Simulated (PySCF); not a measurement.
# CH4ClFOSi2 (SMILES F[Si]1(Cl)CO[SiH2]1): levels of theory compared

Wanted: a comparison of 4 runs (HF/3-21G, PBE0/3-21G, CAM-B3LYP/def2-SVPD, SVWN5/def2-SVPD) of CH4ClFOSi2. Input form: a Python script.

The calculation is run with PySCF 2.14.0.

### Step 1. The structure to begin with

The species is CH4ClFOSi2 (10 atoms), meant as a singlet with charge 0. SMILES: `F[Si]1(Cl)CO[SiH2]1`. Geometry: relaxed at PBE0-D4/def2-TZVP.

Bond lengths: F1–Si2 1.593 Å, Si2–Cl3 2.044 Å, Si2–C4 1.904 Å, C4–O5 1.445 Å, Si2–Si6 2.322 Å, O5–Si6 1.675 Å, C4–H7 1.095 Å, C4–H8 1.093 Å, Si6–H9 1.487 Å, Si6–H10 1.486 Å. Some angles: F1–Si2–Cl3 106.6°, F1–Si2–C4 115.1°, F1–Si2–Si6 122.6°, Cl3–Si2–C4 114.7°, Cl3–Si2–Si6 120.7°, C4–Si2–Si6 73.9°, Si2–C4–O5 98.2°, C4–O5–Si6 110.3°, Si2–Si6–O5 77.4°, Si2–C4–H7 114.2°.

### Step 2. Energy and forces at HF/3-21G (run 1)

The input, mol.xyz:

```xyz
10
CH4ClFOSi2
F     -0.483000    -1.805300     1.639300
Si     0.350000    -0.911700     0.616200
Cl     2.171000    -1.815200     0.402300
C     -0.537900    -0.516200    -1.021200
O     -0.487400     0.925300    -0.939200
Si     0.156800     1.400700     0.532300
H     -1.578100    -0.854400    -1.061300
H     -0.026400    -0.852000    -1.926700
H     -0.831200     2.105800     1.391800
H      1.349300     2.271700     0.369100
```

The input, run.py:

```python
import pyscf.grad
from pyscf import gto

molecule = gto.M(
    atom='mol.xyz',
    verbose=3,
    basis='3-21g',
    max_memory=1860,
)

mf = molecule.RHF()
mf.conv_tol = 1e-10
mf.kernel()
if not mf.converged:
    mf = mf.newton().run(mf.mo_coeff, mf.mo_occ)

e_tot = mf.e_tot
print('Final energy', e_tot)
grad = mf.Gradients().kernel()
mf.analyze()
```

Launch:

```
OMP_NUM_THREADS=1 python run.py
```

What it wrote:

```text
converged SCF energy = -1245.51972936533
Final energy -1245.5197293653277
--------------- RHF gradients ---------------
         x                y                z
0 F     0.0164696595     0.0182135015    -0.0206163563
1 Si     0.0166347464    -0.0272284900     0.0043238497
2 Cl    -0.0378756186     0.0193866462     0.0047970191
3 C     0.0095565072     0.0197137775     0.0232538215
4 O     0.0079922643    -0.0050810325     0.0148747502
5 Si    -0.0071752185    -0.0329672905    -0.0161292592
6 H    -0.0079666541    -0.0013521652    -0.0000896025
7 H     0.0045307863    -0.0011432309    -0.0066491122
8 H    -0.0023428045     0.0055313145    -0.0012024827
9 H     0.0001763321     0.0049269694    -0.0025626276
----------------------------------------------
**** MO energy ****
MO #1   energy= -104.11977102765   occ= 2
MO #2   energy= -68.4154743467494  occ= 2
MO #3   energy= -68.3500047090202  occ= 2
MO #4   energy= -26.1841596861159  occ= 2
MO #5   energy= -20.4619028719094  occ= 2
MO #6   energy= -11.2444792485607  occ= 2
MO #7   energy= -10.5160288325787  occ= 2
MO #8   energy= -7.97914480681758  occ= 2
MO #9   energy= -7.97502012933534  occ= 2
MO #10  energy= -7.97497671436453  occ= 2
MO #11  energy= -6.22122805889104  occ= 2
MO #12  energy= -6.15990102538554  occ= 2
MO #13  energy= -4.3176713903932   occ= 2
MO #14  energy= -4.3160674096055   occ= 2
MO #15  energy= -4.31437719332826  occ= 2
MO #16  energy= -4.25645663673211  occ= 2
MO #17  energy= -4.25476589124503  occ= 2
MO #18  energy= -4.25425821361071  occ= 2
MO #19  energy= -1.60687807968527  occ= 2
MO #20  energy= -1.36672056044391  occ= 2
MO #21  energy= -1.13532812575867  occ= 2
MO #22  energy= -0.942482349939608 occ= 2
MO #23  energy= -0.800906020324915 occ= 2
MO #24  energy= -0.726886907226635 occ= 2
MO #25  energy= -0.680551016433724 occ= 2
MO #26  energy= -0.679724845671999 occ= 2
MO #27  energy= -0.663330404523281 occ= 2
MO #28  energy= -0.645817605860458 occ= 2
MO #29  energy= -0.589227370612115 occ= 2
MO #30  energy= -0.571303154093954 occ= 2
MO #31  energy= -0.53182843411577  occ= 2
MO #32  energy= -0.507401536156685 occ= 2
MO #33  energy= -0.496336041965688 occ= 2
MO #34  energy= -0.449088934250114 occ= 2
MO #35  energy= -0.437818429202266 occ= 2
MO #36  energy= -0.407015074622717 occ= 2
MO #37  energy= 0.0967629982560583 occ= 0
MO #38  energy= 0.114391251438939  occ= 0
MO #39  energy= 0.136373578755242  occ= 0
MO #40  energy= 0.182309616668369  occ= 0
MO #41  energy= 0.238556937268173  occ= 0
MO #42  energy= 0.266922662536778  occ= 0
MO #43  energy= 0.290472500703996  occ= 0
MO #44  energy= 0.310049080385157  occ= 0
MO #45  energy= 0.35820485975395   occ= 0
MO #46  energy= 0.378023005432174  occ= 0
MO #47  energy= 0.419787996033297  occ= 0
MO #48  energy= 0.45431300452288   occ= 0
MO #49  energy= 0.464380067646259  occ= 0
MO #50  energy= 0.507763872914917  occ= 0
MO #51  energy= 0.539140706133919  occ= 0
MO #52  energy= 0.599345653852178  occ= 0
MO #53  energy= 0.623825806431925  occ= 0
MO #54  energy= 0.66070773055047   occ= 0
MO #55  energy= 0.770601418185353  occ= 0
MO #56  energy= 0.824715562824276  occ= 0
MO #57  energy= 0.870650476998899  occ= 0
MO #58  energy= 0.957692310512311  occ= 0
MO #59  energy= 1.01657172194329   occ= 0
MO #60  energy= 1.06343346003472   occ= 0
MO #61  energy= 1.10302698647641   occ= 0
MO #62  energy= 1.28937720149295   occ= 0
MO #63  energy= 1.30236115944829   occ= 0
MO #64  energy= 1.31999130343677   occ= 0
MO #65  energy= 1.37720844424086   occ= 0
MO #66  energy= 1.89186561579957   occ= 0
MO #67  energy= 1.97127697052685   occ= 0
MO #68  energy= 2.00072107016154   occ= 0
MO #69  energy= 2.19634360989011   occ= 0
MO #70  energy= 2.30338421431817   occ= 0
MO #71  energy= 2.38537149927815   occ= 0
MO #72  energy= 2.43393967383668   occ= 0
MO #73  energy= 3.33676487081796   occ= 0
MO #74  energy= 3.79525350759262   occ= 0
 ** Mulliken atomic charges  **
charge of    0F =     -0.46048
charge of    1Si =      0.94196
charge of    2Cl =     -0.30542
charge of    3C =     -0.21554
charge of    4O =     -0.64171
charge of    5Si =      0.64078
charge of    6H =      0.11499
charge of    7H =      0.11818
charge of    8H =     -0.09823
charge of    9H =     -0.09453
Dipole moment(X, Y, Z, Debye): -0.72919,  0.91288,  0.47796
```

Wall time 4.5 s (1 thread of Intel Xeon at 2.70GHz, shared host); peak memory 0.15 GiB.

### Step 3. Energy and forces at PBE0/3-21G (run 2)

The input, run.py:

```python
import pyscf.grad
from pyscf import gto, dft

molecule = gto.Mole()
molecule.atom = '''
F     -0.912738    -3.411523     3.097828
Si     0.661404    -1.722863     1.164449
Cl     4.102595    -3.430231     0.760237
C     -1.016484    -0.975477    -1.929788
O     -0.921053     1.748564    -1.774831
Si     0.296309     2.646939     1.005901
H     -2.982177    -1.614582    -2.005566
H     -0.049889    -1.610047    -3.640935
H     -1.570740     3.979385     2.630121
H      2.549807     4.292891     0.697498
'''
molecule.basis = '3-21g'
molecule.spin = 0
molecule.verbose = 3
molecule.unit = 'bohr'
molecule.max_memory = 1860
molecule.build()

mf = dft.RKS(molecule, xc='pbe0')
mf.conv_tol = 1e-10
mf.grids.level = 5
mf.kernel()
if not mf.converged:
    mf = mf.newton().run(mf.mo_coeff, mf.mo_occ)

energy = mf.e_tot
print(f'total energy: {energy:.8f} hartree')
grad = mf.Gradients().kernel()
mf.analyze()
```

Launch:

```
OMP_NUM_THREADS=1 python run.py
```

What it wrote:

```text
converged SCF energy = -1247.770662801
total energy: -1247.77066280 hartree
--------------- RKS gradients ---------------
         x                y                z
0 F     0.0248433870     0.0262939452    -0.0310369967
1 Si     0.0080815082    -0.0338850493     0.0135164052
2 Cl    -0.0373197748     0.0180989146     0.0052122601
3 C     0.0040213926     0.0140002491     0.0126889102
4 O     0.0138428828    -0.0101300243     0.0297855911
5 Si    -0.0114869916    -0.0216343740    -0.0247750209
6 H     0.0010844924     0.0028598374    -0.0003206093
7 H    -0.0004641604     0.0028473857     0.0011066529
8 H     0.0018911456     0.0012844687    -0.0046973623
9 H    -0.0044865473     0.0002618538    -0.0014917605
----------------------------------------------
**** MO energy ****
MO #1   energy= -101.008650352318  occ= 2
MO #2   energy= -65.8851003657821  occ= 2
MO #3   energy= -65.82399471267    occ= 2
MO #4   energy= -24.6737189474221  occ= 2
MO #5   energy= -19.1328856355417  occ= 2
MO #6   energy= -10.2429122601462  occ= 2
MO #7   energy= -9.47854003059879  occ= 2
MO #8   energy= -7.2197521130259   occ= 2
MO #9   energy= -7.21146962599231  occ= 2
MO #10  energy= -7.21124139310104  occ= 2
MO #11  energy= -5.40205887741131  occ= 2
MO #12  energy= -5.34580880805397  occ= 2
MO #13  energy= -3.73543926189067  occ= 2
MO #14  energy= -3.73378689969831  occ= 2
MO #15  energy= -3.73056266304976  occ= 2
MO #16  energy= -3.67854143900366  occ= 2
MO #17  energy= -3.67718020634212  occ= 2
MO #18  energy= -3.67560243568562  occ= 2
MO #19  energy= -1.24148915869835  occ= 2
MO #20  energy= -1.06492097546187  occ= 2
MO #21  energy= -0.884997289622569 occ= 2
MO #22  energy= -0.721471985630085 occ= 2
MO #23  energy= -0.615344231158765 occ= 2
MO #24  energy= -0.543998566320256 occ= 2
MO #25  energy= -0.503661975420599 occ= 2
MO #26  energy= -0.499173570274769 occ= 2
MO #27  energy= -0.478373463729386 occ= 2
MO #28  energy= -0.468457799542572 occ= 2
MO #29  energy= -0.450199112012747 occ= 2
MO #30  energy= -0.426020381783177 occ= 2
MO #31  energy= -0.399393771930237 occ= 2
MO #32  energy= -0.374478425669138 occ= 2
MO #33  energy= -0.364300860470676 occ= 2
MO #34  energy= -0.311374138797772 occ= 2
MO #35  energy= -0.307630531976376 occ= 2
MO #36  energy= -0.294356043035366 occ= 2
MO #37  energy= -0.022361209925291 occ= 0
MO #38  energy= -0.00501315098080601 occ= 0
MO #39  energy= 0.00884383122186083 occ= 0
MO #40  energy= 0.0512664026157688 occ= 0
MO #41  energy= 0.102827898398826  occ= 0
MO #42  energy= 0.134130589176824  occ= 0
MO #43  energy= 0.151922873807263  occ= 0
MO #44  energy= 0.169583697896596  occ= 0
MO #45  energy= 0.199302679992248  occ= 0
MO #46  energy= 0.21083695695398   occ= 0
MO #47  energy= 0.276488930059077  occ= 0
MO #48  energy= 0.30810095976435   occ= 0
MO #49  energy= 0.323816416607826  occ= 0
MO #50  energy= 0.347142729836472  occ= 0
MO #51  energy= 0.377922604653964  occ= 0
MO #52  energy= 0.417287570937451  occ= 0
MO #53  energy= 0.441110769196638  occ= 0
MO #54  energy= 0.493335873850675  occ= 0
MO #55  energy= 0.577099777951813  occ= 0
MO #56  energy= 0.626115339350706  occ= 0
MO #57  energy= 0.669850694384876  occ= 0
MO #58  energy= 0.723786775932195  occ= 0
MO #59  energy= 0.798125674837099  occ= 0
MO #60  energy= 0.828854052646431  occ= 0
MO #61  energy= 0.885539406153704  occ= 0
MO #62  energy= 1.0321006212154    occ= 0
MO #63  energy= 1.04853306745158   occ= 0
MO #64  energy= 1.07829733662022   occ= 0
MO #65  energy= 1.13973125565286   occ= 0
MO #66  energy= 1.60430111306101   occ= 0
MO #67  energy= 1.63223841725839   occ= 0
MO #68  energy= 1.68856914027382   occ= 0
MO #69  energy= 1.82744569590011   occ= 0
MO #70  energy= 1.93522089414801   occ= 0
MO #71  energy= 2.00744933576823   occ= 0
MO #72  energy= 2.04922337036125   occ= 0
MO #73  energy= 2.97315431852453   occ= 0
MO #74  energy= 3.40137858430728   occ= 0
 ** Mulliken atomic charges  **
charge of    0F =     -0.37169
charge of    1Si =      0.79794
charge of    2Cl =     -0.26009
charge of    3C =     -0.24819
charge of    4O =     -0.53993
charge of    5Si =      0.49083
charge of    6H =      0.12672
charge of    7H =      0.12942
charge of    8H =     -0.06476
charge of    9H =     -0.06025
Dipole moment(X, Y, Z, Debye): -0.79323,  0.74814,  0.22222
```

It took 36 s on 1 thread of Intel Xeon at 2.70GHz, shared host; peak memory 0.74 GiB.

Run 3 isn't shown in full; the table further down has it.

### Step 4. Energy and gradient at SVWN5/def2-SVPD (run 4)

The input, job.py:

```python
from pyscf import gto, dft

molecule = gto.Mole()
molecule.atom = [
    ('F', (-0.483000, -1.805300, 1.639300)),
    ('Si', (0.350000, -0.911700, 0.616200)),
    ('Cl', (2.171000, -1.815200, 0.402300)),
    ('C', (-0.537900, -0.516200, -1.021200)),
    ('O', (-0.487400, 0.925300, -0.939200)),
    ('Si', (0.156800, 1.400700, 0.532300)),
    ('H', (-1.578100, -0.854400, -1.061300)),
    ('H', (-0.026400, -0.852000, -1.926700)),
    ('H', (-0.831200, 2.105800, 1.391800)),
    ('H', (1.349300, 2.271700, 0.369100)),
]
molecule.verbose = 4
molecule.spin = 0
molecule.max_memory = 1860
molecule.basis = 'def2-svpd'
molecule.charge = 0
molecule.build()

calc0 = dft.RKS(molecule, xc='svwn')
calc0.grids.level = 5
calc0.conv_tol = 1e-10
calc0.kernel()
if not calc0.converged:
    calc0 = calc0.newton().run(calc0.mo_coeff, calc0.mo_occ)

e_final = calc0.e_tot
print('E = %.10f Eh' % e_final)
grad = calc0.nuc_grad_method().kernel()
calc0.analyze()
```

Launch:

```
OMP_NUM_THREADS=1 python job.py
```

What it wrote:

```text
PySCF version 2.14.0

[... 103 lines left out ...]
One-electron Energy =                -2636.382196641081464
[... 17 lines left out ...]
MO #13  energy= -3.54723061230129  occ= 2
[... 15 lines left out ...]
MO #29  energy= -0.400725944316806 occ= 2
[... 15 lines left out ...]
MO #45  energy= 0.0459596575495758 occ= 0
[... 15 lines left out ...]
MO #61  energy= 0.180765604352507  occ= 0
[... 15 lines left out ...]
MO #77  energy= 0.313281976777454  occ= 0
[... 15 lines left out ...]
MO #93  energy= 0.466369378107655  occ= 0
[... 15 lines left out ...]
MO #109 energy= 0.701748958144807  occ= 0
[... 15 lines left out ...]
MO #125 energy= 0.942372772768405  occ= 0
[... 15 lines left out ...]
MO #141 energy= 1.45186003151396   occ= 0
[... 15 lines left out ...]
MO #157 energy= 2.05736294619109   occ= 0
[... 15 lines left out ...]
MO #173 energy= 3.45657863885427   occ= 0
[... 147 lines left out ...]
pop of  6 H 2pz           0.00056
pop of  6 H 3px           0.00040
pop of  6 H 3py           0.00070
pop of  6 H 3pz           0.00084
pop of  7 H 1s            0.85457
pop of  7 H 2s            0.00539
pop of  7 H 2px           0.00045
pop of  7 H 2py           0.00064
pop of  7 H 2pz           0.00101
pop of  7 H 3px           0.00069
pop of  7 H 3py           0.00073
pop of  7 H 3pz           0.00063
pop of  8 H 1s            1.05239
pop of  8 H 2s            0.00454
pop of  8 H 2px           0.00151
pop of  8 H 2py           0.00076
pop of  8 H 2pz           0.00100
pop of  8 H 3px           0.00071
pop of  8 H 3py           0.00099
pop of  8 H 3pz           0.00131
pop of  9 H 1s            1.04840
pop of  9 H 2s            0.00454
pop of  9 H 2px           0.00152
pop of  9 H 2py           0.00096
pop of  9 H 2pz           0.00076
pop of  9 H 3px           0.00111
pop of  9 H 3py           0.00100
pop of  9 H 3pz           0.00088
 ** Mulliken atomic charges  **
charge of    0F =     -0.45599
charge of    1Si =      0.87344
charge of    2Cl =     -0.24978
charge of    3C =     -0.26364
charge of    4O =     -0.55708
charge of    5Si =      0.50635
charge of    6H =      0.13319
charge of    7H =      0.13590
charge of    8H =     -0.06322
charge of    9H =     -0.05916
Dipole moment(X, Y, Z, Debye): -0.18906,  0.56625, -0.18232
```

Wall time 1.7 min (1 thread of Intel Xeon at 2.70GHz, shared host); peak memory 1.5 GiB.

### Step 5. The series

| run | level | integration grid | energy (Eh) | dipole moment (D) | HOMO energy (eV) | LUMO energy (eV) | wall time |
| --- | --- | --- | --- | --- | --- | --- | --- |
| 1 | HF/3-21G | – | -1245.519729 | 1.26 | -11.08 | 2.63 | 4.5 s |
| 2 | PBE0/3-21G | 5 | -1247.770663 | 1.11 | -8.01 | -0.61 | 36 s |
| 3 | CAM-B3LYP/def2-SVPD | 5 | -1254.363690 | 0.56 | -9.37 | 0.16 | 3.6 min |
| 4 | SVWN5/def2-SVPD | 5 | -1249.092611 | 0.62 | -6.99 | -1.89 | 1.7 min |

### Step 6. Summary of results

| quantity | value |
| --- | --- |
| run 4: total energy | -1249.09261 Eh |
| run 4: dipole moment | 0.62 D |
| run 4: HOMO energy | -6.99 eV |
| run 4: LUMO energy | -1.89 eV |
| run 4: HOMO–LUMO gap | 5.10 eV |
| run 4: largest force on an atom | 1.353 eV/Å |

What this shows: The dipole moment (its size) runs from 0.56 D (CAM-B3LYP/def2-SVPD) to 1.26 D (HF/3-21G). The two ends differ in method and basis. The HOMO–LUMO gap runs from 5.10 eV (SVWN5/def2-SVPD) to 13.71 eV (HF/3-21G). Totals of different functionals can't be ranked against each other. All runs together took 6 min, the longest 3.6 min.
